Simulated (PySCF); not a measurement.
# C2H8BrGaS: a tour of settings, part 2 of 2

PySCF 2.14.0. Atoms count from 0.

**6. Indirect couplings: wB97X/aug-pcSseg-1**

The job: settings as JSON, then the geometry in Å.

```
{"job": {"kind": "j", "xc": "wB97X", "basis": "aug-pcSseg-1", "scf": {"aux": "sto-3g", "max_cycle": 91}}, "charge": 0, "multiplicity": 1}
C     -1.011221    -1.351131    -0.259126
S     -0.368486     0.180645    -0.995808
C     -0.957360     1.397143     0.218581
Ga     2.054113     0.001884    -0.248160
Br     1.833458    -0.381022     1.994100
H     -0.732904    -1.412715     0.792796
H     -2.091202    -1.363357    -0.373701
H     -0.570936    -2.178621    -0.811990
H     -0.483723     2.345714    -0.026454
H     -2.035431     1.486577     0.122299
H     -0.682681     1.090725     1.227730
H      2.548854     1.427219    -0.598673
H      2.493130    -1.242576    -1.059322
```

With the program's defaults for keys left out, this is: wB97X/aug-pcSseg-1 indirect spin-spin coupling, non-relativistic, gas phase.

Standard output:

```text
final grid: 103504 points
cycle   1  E = -4982.2074453782  dE = -2.114e+00  |g| = 8.940e-01  |ddm| = 5.497e+00
cycle   2  E = -4982.3010183122  dE = -9.357e-02  |g| = 3.172e-01  |ddm| = 1.620e+00
cycle   3  E = -4982.3182032211  dE = -1.718e-02  |g| = 1.524e-01  |ddm| = 7.311e-01
cycle   4  E = -4982.3217961625  dE = -3.593e-03  |g| = 4.506e-02  |ddm| = 2.568e-01
cycle   5  E = -4982.3223119088  dE = -5.157e-04  |g| = 1.251e-02  |ddm| = 1.561e-01
cycle   6  E = -4982.3223727422  dE = -6.083e-05  |g| = 2.390e-03  |ddm| = 6.647e-02
cycle   7  E = -4982.3223756783  dE = -2.936e-06  |g| = 8.042e-04  |ddm| = 1.180e-02
cycle   8  E = -4982.3223760155  dE = -3.372e-07  |g| = 2.181e-04  |ddm| = 4.338e-03
cycle   9  E = -4982.3223760559  dE = -4.036e-08  |g| = 6.453e-05  |ddm| = 1.445e-03
cycle  10  E = -4982.3223760591  dE = -3.176e-09  |g| = 1.608e-05  |ddm| = 3.812e-04
cycle  11  E = -4982.3223760593  dE = -1.855e-10  |g| = 5.194e-06  |ddm| = 9.435e-05
converged SCF energy = -4982.3223760593

Indirect spin-spin couplings (Hz)
  i      j    bonds     total        FC       PSO       DSO        SD
  0 C    1 S    1     -2.992    -3.264     0.222     0.050         -
  0 C    2 C    2      0.200     0.210    -0.037     0.027         -
  0 C    5 H    1    150.328   149.321     0.248     0.759         -
  0 C    6 H    1    146.873   145.849     0.427     0.597         -
  0 C    7 H    1    143.494   142.421     0.351     0.722         -
  0 C    8 H    3      4.195     4.308     0.294    -0.407         -
  0 C    9 H    3      0.141     0.081     0.013     0.047         -
  0 C   10 H    3      1.161     1.004    -0.083     0.240         -
  0 C   11 H    3      0.882     1.262     0.154    -0.533         -
  0 C   12 H    3      0.334     0.264    -0.038     0.109         -
  1 S    2 C    1     -3.236    -3.508     0.221     0.050         -
  1 S    5 H    2     -0.425    -0.511     0.074     0.011         -
  1 S    6 H    2      1.882     1.856     0.042    -0.016         -
  1 S    7 H    2      3.571     3.383     0.178     0.010         -
  1 S    8 H    2      3.547     3.359     0.178     0.010         -
  1 S    9 H    2      1.863     1.838     0.041    -0.016         -
  1 S   10 H    2     -0.424    -0.509     0.074     0.011         -
  1 S   11 H    2      5.918     5.984    -0.043    -0.024         -
  1 S   12 H    2      5.888     5.954    -0.042    -0.023         -
  2 C    5 H    3      1.157     1.000    -0.084     0.241         -
  2 C    6 H    3      0.131     0.071     0.014     0.046         -
  2 C    7 H    3      4.172     4.285     0.294    -0.407         -
  2 C    8 H    1    143.482   142.409     0.351     0.722         -
  2 C    9 H    1    146.909   145.884     0.428     0.597         -
  2 C   10 H    1    150.438   149.431     0.248     0.759         -
  2 C   11 H    3      0.324     0.255    -0.037     0.107         -
  2 C   12 H    3      0.862     1.241     0.154    -0.533         -
  5 H    6 H    2     -4.445    -4.905     2.723    -2.264         -
  5 H    7 H    2     -6.427    -7.063     2.606    -1.970         -
  5 H    8 H    4     -0.306    -0.251     1.020    -1.075         -
  5 H    9 H    4      0.189    -0.082     0.278    -0.007         -
  5 H   10 H    4      1.711     0.623    -1.558     2.645         -
  5 H   11 H    4     -1.521     0.033     0.616    -2.169         -
  6 H    7 H    2     -8.146    -8.486     2.792    -2.451         -
  6 H    8 H    4     -0.679    -0.444     1.208    -1.443         -
  6 H    9 H    4      0.871     0.485    -0.665     1.051         -
  6 H   10 H    4      0.188    -0.081     0.282    -0.012         -
  6 H   11 H    4      1.410     2.349     0.906    -1.845         -
  6 H   12 H    4     -0.396    -0.230     0.780    -0.947         -
  7 H    8 H    4      2.395     2.874     1.403    -1.882         -
  7 H    9 H    4     -0.678    -0.443     1.208    -1.443         -
  7 H   10 H    4     -0.299    -0.245     1.019    -1.074         -
  7 H   11 H    4     -1.405     0.066     0.684    -2.155         -
  7 H   12 H    4      1.299     0.316    -0.777     1.760         -
  8 H    9 H    2     -8.226    -8.566     2.793    -2.453         -
  8 H   10 H    2     -6.402    -7.039     2.606    -1.970         -
  8 H   11 H    4      1.276     0.301    -0.771     1.746         -
  8 H   12 H    4     -1.404     0.065     0.685    -2.154         -
  9 H   10 H    2     -4.435    -4.895     2.724    -2.265         -
  9 H   11 H    4     -0.398    -0.228     0.781    -0.951         -
  9 H   12 H    4      1.402     2.340     0.905    -1.843         -
 10 H   12 H    4     -1.517     0.035     0.615    -2.166         -
 11 H   12 H    2     22.558    26.840     1.349    -5.631         -
```

It took 51 s on 1 thread of Intel Xeon at 2.70GHz, shared host; peak memory 0.71 GiB.

The run ended normally, but its values are not to be used for the molecule: the fitting basis sto-3g is not made for Coulomb and exchange fitting here. Its HOMO lies at -10.30 eV, against -7.49 eV in step 4 (mPW1PW91/pcSseg-0), a different level, so the two don't compare directly.

**7. Side by side: spin-spin couplings**

Couplings (Hz), each a mean over the pairs like the one named, with basis size and wall time:

```csv
run,C0–H5,C0–S1,H11–H12,H5–H6,S1–H11,C0–H8,S1–H5,functions,time
mPW1PW91/pcSseg-0,154.0,-20.3,17.1,-13.2,8.1,4.2,2.4,97,25 s
PBE0/aug-pcSseg-1 in methanol,153.9,-7.2,22.9,-12.3,5.1,3.5,0.9,257,1.8 min
```

**8. Outcome**

The summary covers parts 1 to 2.

| quantity | value |
| --- | --- |
| 13C shifts against TMS (PBE0/pcSseg-1, means over atoms taken as alike) | 23.2 ppm |
| 1H shifts against TMS (PBE0/pcSseg-1, means over atoms taken as alike) | 5.08, 2.37 ppm |
| 33S shifts against CS2 (PBE0/pcSseg-1) | -83 ppm |
| 79Br shifts against HBr (PBE0/pcSseg-1) | -232 ppm |
| shieldings of Ga (PBE0/pcSseg-1) | Ga3 1413.0 ppm |
| lowest singlet (PBE0/def2-SVPD) | 6.08 eV (204 nm), f = 0.013 |
| brightest single state of those computed | state 5, 6.60 eV, f = 0.097 |
| lowest triplet | 5.80 eV |
| largest coupling of the table (mPW1PW91/pcSseg-0) | 1J(C,H) C0–H5, 154.0 Hz |
| range of J(C0,H5), mean over like pairs | 153.9 to 154.0 Hz |
| property runs in this session | 5, of which 0 failed and 1 gave unsound results |

What this shows: Single values in the summary come from the first run of each kind that ended normally (PBE0/pcSseg-1; PBE0/def2-SVPD; mPW1PW91/pcSseg-0), which need not be the best level. At PBE0/pcSseg-1: The largest span, 454 ppm, is at Br4, where the paramagnetic term is -273 ppm. The first singlet state (HOMO→LUMO+1 0.89) lies at 6.08 eV and is weak; of the 6 states computed, the strongest absorption comes from state 5 at 6.60 eV. The lowest triplet lies 0.29 eV below the lowest singlet (triplets in Tamm-Dancoff, singlets in full TDDFT). In the run at mPW1PW91/pcSseg-0, the largest coupling of the table is C0–H5 (mean over like pairs), 154.0 Hz, of which the Fermi-contact term gives 152.1 Hz. Couplings across rotatable bonds belong to this one conformer; where others are populated, the observed values are averages. The coupling C0–H5, as a mean over pairs of its kind, runs from 153.9 Hz (PBE0/aug-pcSseg-1 in methanol) to 154.0 Hz (mPW1PW91/pcSseg-0). Spin-orbit coupling is left out, which matters for shieldings and couplings at and beside the heavy atoms. Couplings from bases without tight functions are rough.
